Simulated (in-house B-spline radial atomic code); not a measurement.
# Es: ionisation energy by several methods

An exercise on one series of results from a longer session: the logs are not shown, and one member is left open.

The numbers are computed with in-house B-spline radial atomic code version 1 (non-relativistic, several functionals, spin-polarised, exact exchange averaged over the configuration; spherical all-electron atom at the radial basis limit), except any that are marked as measured or tabulated.

## What is computed

* element: einsteinium (Z = 99)
* charge: 0
* electrons: 99
* configuration: [Rn] 5f11 7s2
* nucleus: point

The outer shells:

[Rn] 5f11 7s2
```
[Rn] core
5f [↑↓][↑↓][↑↓][↑↓][↑ ][↑ ][↑ ]
7s [↑↓]
```

Where spins are not typed, each open shell is filled with up spins first.

The first run:

The run's settings:

```ini
Z = 99
electrons = 99.0
configuration = [Rn] 5f11 7s2
hamiltonian = nr
method = m062x
spin_polarised = True
exact_exchange = averaged over the configuration
```

Started as:

```console
> python run_scf.py task.json out
```

task.json lists these runs, among others, and the program works through them in turn.

Among the steps run: M06-2X; ωB97X; r2SCAN0; B3LYP; LC-ωPBE; BHandHLYP.

One table of the session follows, with a row left open; its other results are not shown here.

| method | ΔSCF (eV) |
| --- | --- |
| M06-2X | 5.540 |
| r2SCAN0 | ? |
| B3LYP | 5.364 |
| BHandHLYP | 5.153 |
| ωB97X | 5.439 |
| LC-ωPBE | 5.025 |

Q: Estimate the row for r2SCAN0 from the others.

The run gave: ΔSCF (eV): 5.075. In the column «ΔSCF (eV)» it lies between LC-ωPBE (5.025) and BHandHLYP (5.153).

Caveats from the session: These runs leave out relativity, which matters at this nuclear charge.

Time and hardware: 6 timed runs behind this took 0.56 to 3.7 s of wall time each (median 1 s), on one thread (processor not recorded).
